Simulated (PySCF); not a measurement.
# (Br2B-mu-H)2: geometry, NMR shifts, electronic excitations, spin-spin couplings and core binding energies

Aim: predict the NMR shifts, electronic excitations, spin-spin couplings and core binding energies of (Br2B-mu-H)2.

The runs use PySCF 2.14.0, with density-fitted response routines of our own; the level of theory stands in each step. All values are computed, except where a source is named. Atoms are numbered from 0 throughout.

### Step 1. The starting structure

8 atoms, charge 0, multiplicity 1; geometry from: GFN1-xTB. The atoms were then displaced at random by about 0.03 Å, so the start is not that level's minimum.

Bonds of the start (Å): B0–Br1 2.03, B0–Br2 1.89, B0–H3 1.36, B0–H7 1.44, H3–B4 1.32, B4–Br5 2.00, B4–Br6 2.00, B4–H7 1.30.

### Step 2. Geometry optimisation at PBE0-D3(BJ)/def2-SVP

What the job is given:

```
{"job": {"xc": "PBE0", "basis": "def2-SVP", "d3": "d3bj", "grid": 1, "maxiter": 40, "shake": 0.03, "kind": "geom"}, "charge": 0, "multiplicity": 1}
B     -0.324050    -0.844540    -0.374680
Br    -2.281710    -1.225850    -0.019040
Br     0.639980    -1.914250    -1.593330
H      0.373980    -0.512290     0.745430
B      0.376290     0.747940     0.355430
Br    -0.711470     1.923110     1.560590
Br     2.293830     1.204650     0.013170
H     -0.228620     0.535580    -0.771280
```

The run is started by

```
OMP_NUM_THREADS=1 python probes_run.py task.json out
```

The driver reads the jobs from task.json and runs them one after another.

Standard output:

```text
step   0  E = -10345.11548019  max force = 0.032873
step   1  E = -10345.12567789  max force = 0.010436
step   2  E = -10345.12695418  max force = 0.009247
step   3  E = -10345.12756416  max force = 0.004654
step   4  E = -10345.12774498  max force = 0.002886
step   5  E = -10345.12777886  max force = 0.001460
step   6  E = -10345.12778861  max force = 0.000432
step   7  E = -10345.12778978  max force = 0.000320
optimisation converged
```

Wall time 2.9 min (1 thread of Arm Neoverse V1, shared host); peak memory 0.93 GiB.

Along the way:

```csv
step,energy from step 0 (eV),largest force component (eV/Å)
0,0.0000,1.6904
1,-0.2775,0.5366
2,-0.3122,0.4755
3,-0.3288,0.2393
4,-0.3337,0.1484
5,-0.3347,0.0751
6,-0.3349,0.0222
7,-0.3350,0.0165
```

Close pairs (by a distance rule), those that changed most:

```
  bond  before (Å)  after (Å)  change (Å)
B0–Br1       2.026      1.922      -0.104
 B0–H7       1.439      1.344      -0.095
B4–Br5       2.004      1.923      -0.082
B4–Br6       2.001      1.922      -0.079
 B0–B4       1.887      1.809      -0.078
 B4–H7       1.296      1.346      +0.050
B0–Br2       1.886      1.923      +0.037
 H3–B4       1.319      1.346      +0.027
```

The end geometry stands in the next job.

```
                         at the end point                value
  point group (found at 0.08 Å tolerance)                  D2h
rotational constants (GHz, main isotopes)  0.571, 0.458, 0.255
                        dipole moment (D)                 0.01
```


### Step 3. Nuclear shieldings: PBE0/pcSseg-1

What the job is given:

```
{"job": {"kind": "nmr", "xc": "PBE0", "basis": "pcSseg-1"}, "charge": 0, "multiplicity": 1}
B     -0.345659    -0.749925    -0.382916
Br    -2.174279    -1.203346    -0.002759
Br     0.723368    -1.849579    -1.543415
H      0.316031    -0.551387     0.770798
B      0.379889     0.729533     0.363162
Br    -0.688595     1.826305     1.525766
Br     2.207267     1.184408    -0.021373
H     -0.279793     0.528340    -0.792974
```

Level: GIAO PBE0/pcSseg-1 NMR shielding, non-relativistic, gas phase.

Standard output:

```text
coarse grid: 44632 points
cycle   1  E = -10345.2253477004  dE = -3.979e+00  |g| = 1.380e+00  |ddm| = 3.550e+00
cycle   2  E = -10345.2113873601  dE =  1.396e-02  |g| = 7.467e-01  |ddm| = 9.424e-01
cycle   3  E = -10345.2509773837  dE = -3.959e-02  |g| = 3.386e-01  |ddm| = 8.875e-01
cycle   4  E = -10345.2852062805  dE = -3.423e-02  |g| = 1.002e-01  |ddm| = 4.508e-01
cycle   5  E = -10345.2870429193  dE = -1.837e-03  |g| = 6.034e-03  |ddm| = 9.971e-02
cycle   6  E = -10345.2870490478  dE = -6.129e-06  |g| = 1.429e-03  |ddm| = 9.750e-03
final grid: 85456 points
cycle   7  E = -10345.2869749595  dE = -2.031e-07  |g| = 1.428e-03  |ddm| = 3.557e-03
cycle   8  E = -10345.2869748884  dE =  7.107e-08  |g| = 1.627e-03  |ddm| = 2.952e-03
cycle   9  E = -10345.2869752254  dE = -3.370e-07  |g| = 2.550e-04  |ddm| = 1.626e-03
cycle  10  E = -10345.2869752442  dE = -1.884e-08  |g| = 4.582e-05  |ddm| = 3.026e-04
cycle  11  E = -10345.2869752449  dE = -6.476e-10  |g| = 1.769e-06  |ddm| = 5.973e-05
converged SCF energy = -10345.2869752449

GIAO shielding tensors (ppm)
atom      isotropic    diamagn.    paramagn.     s11        s22        s33       span
  0 B       82.170     186.165    -103.995     69.403     75.910    101.197     31.793
  1 Br    2370.728    3122.102    -751.374   2102.977   2403.982   2605.225    502.248
  2 Br    2370.385    3122.057    -751.671   2102.089   2402.460   2606.607    504.518
  3 H       25.617      24.988       0.629     21.320     26.439     29.092      7.772
  4 B       81.981     186.201    -104.220     69.047     75.805    101.091     32.044
  5 Br    2369.034    3122.120    -753.086   2099.168   2402.965   2604.969    505.801
  6 Br    2369.527    3122.065    -752.539   2099.988   2404.215   2604.377    504.390
  7 H       25.616      25.010       0.606     21.315     26.439     29.095      7.780
```

Wall time 47 s (1 thread of Arm Neoverse V1, shared host); peak memory 1.3 GiB.

The references, computed at this level on geometries of the same kind, shield at (ppm): 1H TMS 31.27, 11B BF3·OEt2 100.7, 79Br HBr 2584. Their shielding less the atom's gives the shift. The references are single molecules in the gas phase. Each atom is listed at this fixed geometry, with no averaging over motion; a spectrum would average atoms that exchange fast.

| atoms | σ (ppm) | δ (ppm) |
| --- | --- | --- |
| H7 | 25.62 | 5.65 |
| H3 | 25.62 | 5.65 |
| B4 | 82.0 | 18.7 |
| B0 | 82.2 | 18.6 |
| Br5 | 2369 | 215 |
| Br6 | 2370 | 215 |
| Br2 | 2370 | 214 |
| Br1 | 2371 | 214 |

The run also stored atomic charges by several schemes (e):

| atoms | Mulliken | IAO | Hirshfeld | ESP fit |
| --- | --- | --- | --- | --- |
| B0 | 0.29 | -0.16 | 0.06 | -0.61 |
| Br1 | -0.18 | -0.01 | -0.04 | 0.05 |
| Br2 | -0.18 | -0.01 | -0.04 | 0.05 |
| B4 | 0.29 | -0.16 | 0.06 | -0.62 |
| Br5 | -0.18 | -0.01 | -0.04 | 0.05 |
| Br6 | -0.18 | -0.01 | -0.04 | 0.05 |

Mayer bond orders: B0–Br1 1.13, B0–Br2 1.12, B4–Br5 1.13, B4–Br6 1.13.

The fields below are evaluated on a grid from the run's orbitals.

Frontier orbitals at PBE0/pcSseg-1, with the share of their density that lies nearest to each atom:

```
orbital  energy (eV)                                                                    lies on
   HOMO        -8.22                                                 4 Br atoms about 25 % each
   LUMO        -1.82  B0, B4 about 25 % each; H3, H7 about 11 % each; 4 Br atoms about 7 % each
```

ELF in a plane through or near 6 of the atoms.

Ten even steps from ' ' (0.00) to '@' (0.87):
```
                                                        
                ......            ......                
          ..::--======--..    ..--======--::..          
      ..::--**##%%%%%%##--    --##%%%%%%##**--::..      
    ..--++##%%####%%@@@@++....**@@@@@@####%%##++--..    
    ==**%%@@--==**--%%@@**....**@@%%--++==--@@%%**--    
  ..++##@@@@::######++%%++....++%%++%%****--@@@@##++..  
  ..++##@@@@++::--::####==....==####::--::++@@@@##++..  
    --++##%%%%%%##@@@@##==::::==##@@@@%%##%%%%##++--    
        ....::==****----..****..::--****==::....        
        ....::==****==::..++**..--::##**==::....        
    --++##%%%%##%%@@@@##==::::--##@@@@%%%%%%%%##++--    
  ..++##@@@@++::--::####==....==####::--::++@@@@##++..  
  ..++##@@@@::%%**##++%%++....++%%++##--##--@@@@##++..  
    ==**%%@@====++--%%@@##....**@@%%::**----@@%%**==    
    ..--++##%%####%%@@@@++....++@@@@%%####%%##++--..    
      ..::--**##%%%%%%##--    --##%%%%%%##**--::..      
          ..::--======--..    ..--======--::..          
                ......            ......                
                                                        
```
The map spans 8.9 Å across and 8.6 Å up, centred on the molecule. Atoms in the plane (x, y in Å): B0 (-0.9, 0.0), Br1 (-1.8, -1.7), Br2 (-1.9, 1.7), B4 (0.9, 0.0), Br5 (1.9, -1.7), Br6 (1.8, 1.7).

log10 of the density (e/Å³) in the same plane.

Values, 10 rows by 14 columns:
```
-4.0 -4.0 -3.7 -3.1 -3.0 -3.1 -3.6 -3.9 -3.3 -3.0 -3.0 -3.4 -3.5 -3.9
-4.0 -2.9 -2.2 -1.6 -1.5 -1.6 -2.0 -2.3 -1.8 -1.4 -1.5 -1.9 -2.5 -3.7
-3.2 -1.9 -1.2 -0.3  0.0 -0.4 -1.1 -1.4 -0.7 -0.1 -0.1 -0.8 -1.5 -2.7
-2.8 -1.6 -0.7  0.6  2.7  0.1 -0.7 -1.1 -0.3  1.6  1.8 -0.2 -1.1 -2.3
-3.1 -1.8 -1.1 -0.3  0.0 -0.1 -0.4 -0.6 -0.2  0.0 -0.2 -0.8 -1.5 -2.6
-3.4 -2.2 -1.5 -0.9 -0.4  0.5 -0.1 -0.2  0.7 -0.2 -0.6 -1.2 -1.8 -2.9
-2.9 -1.6 -0.8  0.2  0.8  0.0 -0.7 -0.9 -0.3  0.5  0.5 -0.3 -1.2 -2.3
-3.0 -1.7 -0.8  0.2  1.4  0.0 -0.8 -1.2 -0.4  0.8  0.9 -0.4 -1.2 -2.4
-3.6 -2.4 -1.7 -0.9 -0.7 -1.0 -1.5 -1.7 -1.2 -0.7 -0.8 -1.3 -2.0 -3.1
-4.0 -3.6 -2.9 -2.3 -2.1 -2.3 -2.7 -3.0 -2.5 -2.1 -2.2 -2.6 -3.2 -4.0
```
The map spans 8.9 Å across and 8.6 Å up, centred on the molecule. Atoms in the plane (x, y in Å): B0 (-0.9, 0.0), Br1 (-1.8, -1.7), Br2 (-1.9, 1.7), B4 (0.9, 0.0), Br5 (1.9, -1.7), Br6 (1.8, 1.7).

On the surface of density 0.002 e/bohr³ the electrostatic potential runs from -0.33 V near Br2 to 1.68 V near H7.

### Step 4. TDDFT and polarisability: B3LYP/def2-SVPD

Settings changed since step 3:

```diff
@@ -1,2 +1,2 @@
-{"job": {"kind": "nmr", "xc": "PBE0", "basis": "pcSseg-1"}, "charge": 0, "multiplicity": 1}
+{"job": {"kind": "uv", "xc": "B3LYP", "basis": "def2-SVPD", "ip": true, "nstates": 10}, "charge": 0, "multiplicity": 1}
 B     -0.345659    -0.749925    -0.382916
```

Level: TDDFT B3LYP/def2-SVPD, vertical, gas phase, core orbitals frozen in the response.

Standard output:

```text
coarse grid: 44632 points
cycle   1  E = -10346.4600266363  dE = -3.486e+00  |g| = 3.637e-01  |ddm| = 5.614e+00
cycle   2  E = -10346.4078700105  dE =  5.216e-02  |g| = 5.194e-01  |ddm| = 3.115e+00
cycle   3  E = -10346.4869326938  dE = -7.906e-02  |g| = 1.262e-01  |ddm| = 2.262e+00
cycle   4  E = -10346.4903306480  dE = -3.398e-03  |g| = 7.017e-03  |ddm| = 3.187e-01
cycle   5  E = -10346.4903381494  dE = -7.501e-06  |g| = 2.218e-03  |ddm| = 2.621e-02
final grid: 85456 points
cycle   6  E = -10346.4902972209  dE = -4.309e-07  |g| = 2.182e-03  |ddm| = 1.278e-02
cycle   7  E = -10346.4902973679  dE = -1.470e-07  |g| = 2.093e-03  |ddm| = 6.389e-03
cycle   8  E = -10346.4902978795  dE = -5.115e-07  |g| = 8.285e-05  |ddm| = 2.897e-03
cycle   9  E = -10346.4902978810  dE = -1.543e-09  |g| = 4.300e-05  |ddm| = 3.084e-04
cycle  10  E = -10346.4902978816  dE = -5.784e-10  |g| = 4.235e-06  |ddm| = 1.289e-04
converged SCF energy = -10346.4902978816

Static polarisability (au): isotropic 118.590, principal 81.495 137.113 137.162

Singlet excitations
state   eV       nm        f      main configurations
  1   4.8652    254.8   0.00000   H->L 1.00
  2   5.5661    222.7   0.00000   H-3->L 1.00
  3   5.6778    218.4   0.24142   H-1->L 0.96
  4   5.7526    215.5   0.00038   H-5->L 1.00
  5   5.7960    213.9   0.11295   H-2->L 0.95
  6   5.9487    208.4   0.00001   H-6->L 0.99
  7   5.9518    208.3   0.00003   H-4->L 0.79, H->L+1 0.18
  8   6.1453    201.8   0.00000   H->L+1 0.81, H-4->L 0.17
  9   6.4819    191.3   0.03880   H-1->L+1 0.98
 10   6.5716    188.7   0.04143   H->L+2 0.93

Triplet excitations (Tamm-Dancoff, eV): 4.7785 5.0025 5.3275 5.4767
Vertical ionisation energy (delta-SCF) = 9.7953 eV
Vertical electron affinity (delta-SCF) = 0.3436 eV
```

Wall time 3 min (1 thread of Arm Neoverse V1, shared host); peak memory 1.2 GiB.

Frontier orbitals and where they lie:

```
orbital     eV                         atoms
 HOMO−3  -8.64  Br5 23 %, Br6 23 %, Br2 23 %
 HOMO−2  -8.56  Br2 23 %, Br1 23 %, Br6 22 %
 HOMO−1  -8.35  Br2 21 %, Br6 21 %, Br1 21 %
   HOMO  -7.92  Br2 25 %, Br1 25 %, Br6 24 %
   LUMO  -2.03    B4 24 %, B0 24 %, Br6 10 %
 LUMO+1  -0.96      B0 26 %, B4 26 %, H3 9 %
 LUMO+2  -0.49  Br5 19 %, Br2 19 %, Br6 18 %
```

With each of the 10 states as a Gaussian band of 0.4 eV half-width at 1/e, the curve within the window shown has maxima at 216 nm (ε 14,000) L/(mol cm). Beyond the last state computed it falls off for lack of states. The curve at chosen wavelengths:

```
 nm  ε (L/mol/cm)
180          1569
184          2581
189          3429
193          3724
198          4546
202          6329
206          9075
211         12546
215         14042
220         13448
224         11341
228          8580
233          5283
237          3253
242          1594
246           836
250           412
255           158
259            70
264            24
268            10
272             4
277             1
281             0
286             0
290             0
```

Leading natural transition orbitals of singlet state 3: the hole lies on 4 Br atoms about 22 % each; the particle on B0, B4 about 25 % each; H3, H7 about 10 % each; 4 Br atoms about 8 % each.

Leading natural transition orbitals of singlet state 1: the hole lies on 4 Br atoms about 25 % each; the particle on B0, B4 about 25 % each; H3, H7 about 10 % each; 4 Br atoms about 7 % each.

Ground-state properties from the same run:

```
           property  computed
  dipole moment (D)      0.01
polarisability (Å³)     17.57
 HOMO–LUMO gap (eV)      5.89
      −ε(HOMO) (eV)      7.92
```

(Part 1 of 2 ends here.)
